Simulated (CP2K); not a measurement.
**PM6 run of BSiH3ClO (SMILES [SiH3]O[B]Cl)**

What is the vertical ionisation energy of BSiH3ClO at PM6? 

The results are computed with CP2K 2026.2.

## Step 1: The structure to begin with

BSiH3ClO: 7 atoms, total charge 0, spin state doublet. As SMILES, `[SiH3]O[B]Cl`. Geometry: relaxed at PBE0-D4/def2-TZVP. This is one conformer, not always the lowest.

Bond lengths: Si1–O2 1.667 Å, O2–B3 1.324 Å, B3–Cl4 1.747 Å, Si1–H5 1.480 Å, Si1–H6 1.482 Å, Si1–H7 1.480 Å. Angles: Si1–O2–B3 133.9°, O2–B3–Cl4 123.5°, O2–Si1–H5 107.1°, O2–Si1–H6 109.9°, O2–Si1–H7 107.2°, H5–Si1–H6 110.9°, H5–Si1–H7 110.6°, H6–Si1–H7 110.9°.

## Step 2: A single-point energy at PM6

The input, molecule.xyz:

```xyz
7

Si    -0.573000     0.775400     0.374800
O      0.044900    -0.648400    -0.233600
B      1.256200    -1.042100    -0.596600
Cl     1.605000    -2.636800    -1.219100
H     -1.201300     0.456800     1.676100
H      0.515600     1.766600     0.541200
H     -1.586300     1.260400    -0.588400
```

The input, job.inp:

```
&GLOBAL
  PROJECT_NAME job
  RUN_TYPE ENERGY
  PRINT_LEVEL MEDIUM
&END
&FORCE_EVAL
  METHOD QUICKSTEP
  &DFT
    MULTIPLICITY 2
    UKS T
    &QS
      METHOD PM6
      EPS_DEFAULT 1.0E-10
      &SE
        &COULOMB
          CUTOFF [angstrom] 50
          RC_RANGE [angstrom] 0
        &END
        &EXCHANGE
          CUTOFF [angstrom] 50
          RC_RANGE [angstrom] 0
        &END
      &END
    &END
    &POISSON
      PERIODIC NONE
      POISSON_SOLVER ANALYTIC
    &END
    &SCF
      SCF_GUESS ATOMIC
      EPS_SCF 1.0E-07
      MAX_SCF 150
      &DIAGONALIZATION
        ALGORITHM STANDARD
      &END
      &MIXING
        METHOD DIRECT_P_MIXING
        ALPHA 0.4
      &END
    &END
    &PRINT
      &MOMENTS
        PERIODIC F
        REFERENCE COM
        MAX_MOMENT 1
      &END
      &MO ON
        ENERGIES T
        OCCUPATION_NUMBERS T
        NDIGITS 6
        &EACH
          QS_SCF 0
        &END
        ADD_LAST NUMERIC
      &END
      &HIRSHFELD OFF
      &END
    &END
  &END
  &SUBSYS
    &CELL
      ABC 11.2 12.4 10.9
      PERIODIC NONE
    &END
    &TOPOLOGY
      COORD_FILE_NAME molecule.xyz
      COORD_FILE_FORMAT XYZ
      &CENTER_COORDINATES
      &END
    &END
  &END
&END
```

Command:

```
$ OMP_NUM_THREADS=1 cp2k.psmp -i job.inp -o job.out
```

The log of the run:

```text
CP2K| version string:                                       CP2K version 2026.2
[...]
 GLOBAL| Method name                                                        CP2K
[...]
 GLOBAL| Run type                                                         ENERGY
[...]
                             - Atoms:                                          7
[...]
                             - Spherical basis functions:                     29
[...]
 Number of electrons:                                                         12
[...]
     1 P_Mix/Diag. 0.40E+00    0.0     0.56830833       -22.2006364637 -2.22E+01
[...]
    21 DIIS/Diag.  0.59E-07    0.0     0.00000008       -26.3424922489  3.91E-14
  *** SCF run converged in    21 steps ***
  Core-core repulsion energy [eV]:                           1030.99982583239262
  Core Hamiltonian energy [eV]:                             -1146.03022145963519
  Two-electron integral energy [eV]:                        -1203.57054539322803
  Electronic energy [eV]:                                   -1747.81549415624886
  Total energy [eV]:                                         -716.81566832385647
  Atomic reference energy [eV]:                               712.94507976744762
  Heat of formation [kcal/mol]:                               -89.25789961455435
[...]
 SE_DIPOLE| Moment [Debye]          0.57501029      -2.12071161      -0.84463533
 SE_DIPOLE| Derivative [a.u.]       0.00000000       0.00000000       0.00000000
 ENERGY| Total FORCE_EVAL ( QS ) energy [hartree]            -26.342492248924977
[...]
```

Wall time 0.78 s (1 thread of Intel Xeon 6975P-C (Granite Rapids), shared host); peak memory 0.19 GiB.

## Step 3: The singlet cation at the same level

molecule.xyz is that of step 2.

The input, mol.inp:

```
&GLOBAL
  PROJECT mol
  RUN_TYPE ENERGY
  PRINT_LEVEL MEDIUM
&END GLOBAL

&FORCE_EVAL
  METHOD QUICKSTEP
  &DFT
    CHARGE 1
    MULTIPLICITY 1
    &QS
      METHOD PM6
      EPS_DEFAULT 1.0E-10
      &SE
        &COULOMB
          CUTOFF [angstrom] 50
          RC_RANGE [angstrom] 0
        &END COULOMB
        &EXCHANGE
          CUTOFF [angstrom] 50
          RC_RANGE [angstrom] 0
        &END EXCHANGE
      &END SE
    &END QS
    ! isolated system
    &POISSON
      PERIODIC NONE
      POISSON_SOLVER ANALYTIC
    &END POISSON
    &SCF
      SCF_GUESS ATOMIC
      EPS_SCF 1.0E-07
      MAX_SCF 150
      &DIAGONALIZATION
        ALGORITHM STANDARD
      &END DIAGONALIZATION
      &MIXING
        METHOD DIRECT_P_MIXING
        ALPHA 0.4
      &END MIXING
    &END SCF
    ! extra output
    &PRINT
      &MOMENTS
        PERIODIC F
        REFERENCE COM
        MAX_MOMENT 1
      &END MOMENTS
      &MO ON
        ENERGIES T
        OCCUPATION_NUMBERS T
        NDIGITS 6
        &EACH
          QS_SCF 0
        &END EACH
        ADD_LAST NUMERIC
      &END MO
      &HIRSHFELD OFF
      &END HIRSHFELD
    &END PRINT
  &END DFT
  &SUBSYS
    &CELL
      ABC [angstrom] 11.2 12.4 10.9
      PERIODIC NONE
    &END CELL
    &TOPOLOGY
      COORD_FILE_NAME molecule.xyz
      COORD_FILE_FORMAT XYZ
      &CENTER_COORDINATES
      &END CENTER_COORDINATES
    &END TOPOLOGY
  &END SUBSYS
&END FORCE_EVAL
```

Command:

```
$ OMP_NUM_THREADS=1 cp2k.psmp -i mol.inp > mol.out 2>&1
```

The log of the run:

```text
CP2K| version string:                                       CP2K version 2026.2
[...]
 GLOBAL| Method name                                                        CP2K
[...]
 GLOBAL| Run type                                                         ENERGY
[...]
                             - Atoms:                                          7
[...]
                             - Spherical basis functions:                     29
[...]
 Number of electrons:                                                         22
[...]
     1 P_Mix/Diag. 0.40E+00    0.0     0.66289403       -22.4308824510 -2.24E+01
[...]
    24 DIIS/Diag.  0.90E-07    0.0     0.00000010       -26.0357257419 -3.55E-14
  *** SCF run converged in    24 steps ***
  Core-core repulsion energy [eV]:                           1030.99982583239262
  Core Hamiltonian energy [eV]:                             -1113.23024118608464
  Two-electron integral energy [eV]:                        -1252.47542358558030
  Electronic energy [eV]:                                   -1739.46795297887502
  Total energy [eV]:                                         -708.46812714648229
  Atomic reference energy [eV]:                               712.94507976744762
  Heat of formation [kcal/mol]:                               103.24098823668072
[...]
 SE_DIPOLE| Moment [Debye]         -2.69196435      -1.45883339      -0.01052844
 SE_DIPOLE| Derivative [a.u.]       0.00000000       0.00000000       0.00000000
 ENERGY| Total FORCE_EVAL ( QS ) energy [hartree]            -26.035725741885940
[...]
```

It took 0.78 s on 1 thread of Intel Xeon 6975P-C (Granite Rapids), shared host; peak memory 0.19 GiB.

## Step 4: What came out

At PM6:

| quantity | value |
| --- | --- |
| doublet BSiH3ClO: total energy | -26.34249 Eh |
| doublet BSiH3ClO: dipole moment | 2.35 D |
| doublet BSiH3ClO: HOMO energy (highest over α and β) | -8.60 eV |
| doublet BSiH3ClO: heat of formation | -89.3 kcal/mol |
| singlet cation: total energy | -26.03573 Eh |
| singlet cation: HOMO energy | -15.26 eV |
| singlet cation: heat of formation | 103.2 kcal/mol |
| vertical ionisation energy (to the singlet cation) | 8.348 eV |

**Reading.** Removing an electron at fixed nuclei costs 8.35 eV (192 kcal/mol). Only the singlet of the ionised species was computed; a triplet could lie lower.
